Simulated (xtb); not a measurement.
**One shape, several levels: doublet C2H7FSn+**

Wanted: a comparison of 3 runs (GFN2-xTB, GFN0-xTB, GFN1-xTB) of doublet C2H7FSn+. 

The calculation is run with xtb 6.7.1.

9 further runs of the same task are left out: 9 set aside as unsound or not needed.

**1. The system as given**

C2H7FSn+ has 11 atoms, charge +1, and is taken as a doublet. As SMILES of the parent species, `[H][Sn]([CH3])([CH3])[F]`. The shape comes from GFN2-xTB, which is rough for such elements, and wasn't checked as a minimum. That shape belongs to the parent species and isn't relaxed for this state.

Bond lengths: Sn1–C3 2.177 Å, Sn1–C7 2.177 Å, Sn1–F11 1.972 Å, Sn1–H2 1.713 Å, C3–H4 1.084 Å, C3–H5 1.085 Å, C3–H6 1.084 Å, C7–H8 1.084 Å, C7–H9 1.085 Å, C7–H10 1.084 Å. Some angles: C3–Sn1–C7 118.5°, C3–Sn1–F11 102.0°, C7–Sn1–F11 102.0°, Sn1–C3–H4 110.7°, Sn1–C3–H5 108.1°, Sn1–C3–H6 109.6°, H2–Sn1–C3 115.2°, H2–Sn1–C7 115.2°, H2–Sn1–F11 99.5°, Sn1–C7–H8 109.7°.

**2. Energy and gradient at GFN2-xTB (run 1)**

Contents of in.coord:

```
$coord angs
    -0.2264200    -0.3819600     0.5588300  Sn
    -0.4037100    -0.6791600     2.2369300  H
     1.7869500    -0.6534800    -0.2239300  C
     2.4486100     0.1232700     0.1407500  H
     1.7371700    -0.6104300    -1.3070300  H
     2.1658300    -1.6237900     0.0772700  H
    -1.4348700     1.2493600    -0.2271000  C
    -2.4577900     1.1452900     0.1168000  H
    -1.4144200     1.1891400    -1.3104600  H
    -1.0403100     2.2069000     0.0919900  H
    -1.1610500    -1.9651200    -0.1540400  F
$end
```

The run is started by

```bash
$ xtb --chrg 1 -u 1 --json --grad -- in.coord | tee xtb.out
```

Output:

```text
* xtb version 6.7.1
[...]
          :  # basis functions                  29          :
[...]
          :  # electrons                        25          :
[...]
          :  Hamiltonian                  GFN2-xTB          :
[...]
          :  net charge                          1          :
          :  unpaired electrons                  1          :
[...]
   *** convergence criteria satisfied after 21 iterations ***
[...]
         ::                     SUMMARY                     ::
         :::::::::::::::::::::::::::::::::::::::::::::::::::::
         :: total energy             -14.139179574139 Eh    ::
         :: gradient norm              0.033115338021 Eh/a0 ::
         :: HOMO-LUMO gap              4.920190130502 eV    ::
         ::.................................................::
         :: SCC energy               -14.256518649276 Eh    ::
         :: -> isotropic ES            0.097497044741 Eh    ::
         :: -> anisotropic ES         -0.007283769845 Eh    ::
         :: -> anisotropic XC          0.008125509956 Eh    ::
         :: -> dispersion             -0.004151343847 Eh    ::
         :: repulsion energy           0.117339075137 Eh    ::
         :: add. restraining           0.000000000000 Eh    ::
         :: total charge               1.000000000001 e     ::
         :::::::::::::::::::::::::::::::::::::::::::::::::::::
[...]
        13        1.2714           -0.6317513             -17.1908 (HOMO)
        14                         -0.4509377             -12.2706 (LUMO)
[...]
     #   Z          covCN         q      C6AA      α(0)
     1  50 Sn       3.386     0.393   323.180    33.261
     2   1 H        0.923     0.144     1.431     1.871
     3   6 C        3.651    -0.113    23.016     6.890
     4   1 H        0.926     0.140     1.458     1.888
     5   1 H        0.926     0.151     1.385     1.840
     6   1 H        0.926     0.159     1.332     1.805
     7   6 C        3.651    -0.113    23.015     6.890
     8   1 H        0.926     0.159     1.334     1.806
     9   1 H        0.926     0.152     1.381     1.838
    10   1 H        0.926     0.140     1.459     1.889
    11   9 F        0.706    -0.211    11.363     3.980
[...]
     #   Z sym  total        # sym  WBO       # sym  WBO       # sym  WBO
 ---------------------------------------------------------------------------
     1  50 Sn   2.840 --    11 F    0.920     3 C    0.592     7 C    0.592
                             2 H    0.521
     2   1 H    0.827 --     1 Sn   0.521     3 C    0.119     7 C    0.119
     3   6 C    3.696 --     4 H    0.942     5 H    0.929     6 H    0.923
                             1 Sn   0.592     2 H    0.119
     4   1 H    0.976 --     3 C    0.942
     5   1 H    0.972 --     3 C    0.929
     6   1 H    0.969 --     3 C    0.923
     7   6 C    3.695 --    10 H    0.942     9 H    0.929     8 H    0.923
                             1 Sn   0.592     2 H    0.119
     8   1 H    0.969 --     7 C    0.923
     9   1 H    0.972 --     7 C    0.929
    10   1 H    0.976 --     7 C    0.942
[...]
molecular dipole:
                 x           y           z       tot (Debye)
 q only:        0.488       0.828       0.555
   full:        0.647       1.097       0.611       3.589
molecular quadrupole (traceless):
[...]
          | TOTAL ENERGY              -14.139179574139 Eh   |
          | GRADIENT NORM               0.033115338021 Eh/α |
          | HOMO-LUMO GAP               4.920190130502 eV   |
           -------------------------------------------------
[...]
```

Standard error:

```text
normal termination of xtb
```

Run time: 0.038 s. Hardware: 1 thread of AMD EPYC 9R45 (Zen 5), shared host.

**3. Energy and forces at GFN0-xTB (run 2)**

Contents of input.xyz:

```xyz
11

Sn    -0.22642    -0.38196     0.55883
H     -0.40371    -0.67916     2.23693
C      1.78695    -0.65348    -0.22393
H      2.44861     0.12327     0.14075
H      1.73717    -0.61043    -1.30703
H      2.16583    -1.62379     0.07727
C     -1.43487     1.24936    -0.22710
H     -2.45779     1.14529     0.11680
H     -1.41442     1.18914    -1.31046
H     -1.04031     2.20690     0.09199
F     -1.16105    -1.96512    -0.15404
```

The run is started by

```bash
$ xtb input.xyz --grad -c 1 --uhf 1 --json --gfn0 -P 1 | tee run.log
```

Output, shortened:

```text
* xtb version 6.7.1
[...]
[WARNING] Please study the warnings concerning your input carefully
-1- prog_main_parseArguments: The use of '--gfn0' is discouraged, please use '--gfn 0' next time
########################################################################
[...]
          :  # basis functions                  36          :
[...]
          :  # electrons                        25          :
[...]
 Zeroth order Hamiltonian       ...        0 min,  0.000 sec ( 12.907%)
[...]
         ::                     SUMMARY                     ::
         :::::::::::::::::::::::::::::::::::::::::::::::::::::
         :: total energy             -12.614433992997 Eh    ::
         :: gradient norm              0.019918534618 Eh/a0 ::
         :: HOMO-LUMO gap              5.690760267097 eV    ::
         ::.................................................::
         :: H0 energy                -14.037009083284 Eh    ::
         :: repulsion energy           0.137696528099 Eh    ::
         :: electrostat energy         1.286720474317 Eh    ::
         :: -> Gsolv                   0.000000000000 Eh    ::
         ::    -> Gsasa                0.000000000000 Eh    ::
         ::    -> Gshift               0.000000000000 Eh    ::
         :: dispersion energy         -0.001841912129 Eh    ::
         :: short-range corr.         -0.000000000000 Eh    ::
         :: add. restraining           0.000000000000 Eh    ::
         :: total charge               1.000000000000 e     ::
         :::::::::::::::::::::::::::::::::::::::::::::::::::::
[...]
        13        1.1360           -0.4381209             -11.9219 (HOMO)
        14                         -0.2289893              -6.2311 (LUMO)
[...]
          | TOTAL ENERGY              -12.614433992997 Eh   |
          | GRADIENT NORM               0.019918534618 Eh/α |
          | HOMO-LUMO GAP               5.690760267097 eV   |
           -------------------------------------------------
[...]
```

Standard error:

```text
normal termination of xtb
```

Run time: 0.034 s. Hardware: 1 thread of AMD EPYC 9R45 (Zen 5), shared host.

**4. Energy and forces at GFN1-xTB (run 3)**

input.xyz, as its differences from that of step 3:

```diff
@@ -1,3 +1,3 @@
 11
-
+SnHMe2F
 Sn    -0.22642    -0.38196     0.55883
```

The run is started by

```bash
$ xtb input.xyz --gfn 1 -c 1 --uhf 1 --grad --json -P 1 | tee run.log
```

Output:

```text
* xtb version 6.7.1
[...]
          :  # basis functions                  36          :
[...]
          :  # electrons                        25          :
[...]
          :  Hamiltonian                  GFN1-xTB          :
[...]
          :  net charge                          1          :
          :  unpaired electrons                  1          :
[...]
   *** convergence criteria satisfied after 14 iterations ***
[...]
         ::                     SUMMARY                     ::
         :::::::::::::::::::::::::::::::::::::::::::::::::::::
         :: total energy             -15.074406846257 Eh    ::
         :: gradient norm              0.055512163639 Eh/a0 ::
         :: HOMO-LUMO gap              5.147994251869 eV    ::
         ::.................................................::
         :: SCC energy               -15.188479050982 Eh    ::
         :: -> electrostatic           0.131016453548 Eh    ::
         :: repulsion energy           0.117028608661 Eh    ::
         :: dispersion energy         -0.002956403936 Eh    ::
         :: halogen bond corr.         0.000000000000 Eh    ::
         :: add. restraining           0.000000000000 Eh    ::
         :: total charge               1.000000000000 e     ::
         :::::::::::::::::::::::::::::::::::::::::::::::::::::
[...]
        13        1.0294           -0.6643788             -18.0787 (HOMO)
        14                         -0.4751935             -12.9307 (LUMO)
[...]
     #   Z sym  total        # sym  WBO       # sym  WBO       # sym  WBO
 ---------------------------------------------------------------------------
     1  50 Sn   2.486 --    11 F    0.937     2 H    0.603     3 C    0.456
                             7 C    0.456
     2   1 H    0.970 --     1 Sn   0.603     3 C    0.153     7 C    0.153
     3   6 C    3.767 --     5 H    0.977     4 H    0.977     6 H    0.964
                             1 Sn   0.456     2 H    0.153     7 C    0.119
                            11 F    0.111
     4   1 H    0.988 --     3 C    0.977
     5   1 H    0.986 --     3 C    0.977
     6   1 H    0.982 --     3 C    0.964
     7   6 C    3.766 --    10 H    0.977     9 H    0.977     8 H    0.965
                             1 Sn   0.456     2 H    0.153     3 C    0.119
                            11 F    0.112
     8   1 H    0.982 --     7 C    0.965
[...]
          | TOTAL ENERGY              -15.074406846257 Eh   |
          | GRADIENT NORM               0.055512163639 Eh/α |
          | HOMO-LUMO GAP               5.147994251869 eV   |
           -------------------------------------------------
[...]
```

Standard error:

```text
normal termination of xtb
```

Wall time 0.038 s (1 thread of AMD EPYC 9R45 (Zen 5), shared host).

**5. The series**

```csv
run,level,energy (Eh),HOMO energy (eV),LUMO energy (eV),dispersion energy (kJ/mol),wall time
1,GFN2-xTB,-14.139180,-17.19,-12.27,-10.90,0.038 s
2,GFN0-xTB,-12.614434,-11.92,-6.23,-4.84,0.034 s
3,GFN1-xTB,-15.074407,-18.08,-12.93,-7.76,0.038 s
```

**6. What came out**

| quantity | value |
| --- | --- |
| run 3: total energy | -15.07441 Eh |
| run 3: HOMO energy (partly filled) | -18.08 eV |
| run 3: LUMO energy | -12.93 eV |
| run 3: dispersion energy | -7.76 kJ/mol |
| run 3: largest force on an atom | 1.566 eV/Å |

**Reading.** Force-field and semi-empirical energies have zeros of their own, so their totals don't compare. All runs together took 0.11 s, the longest 0.038 s.
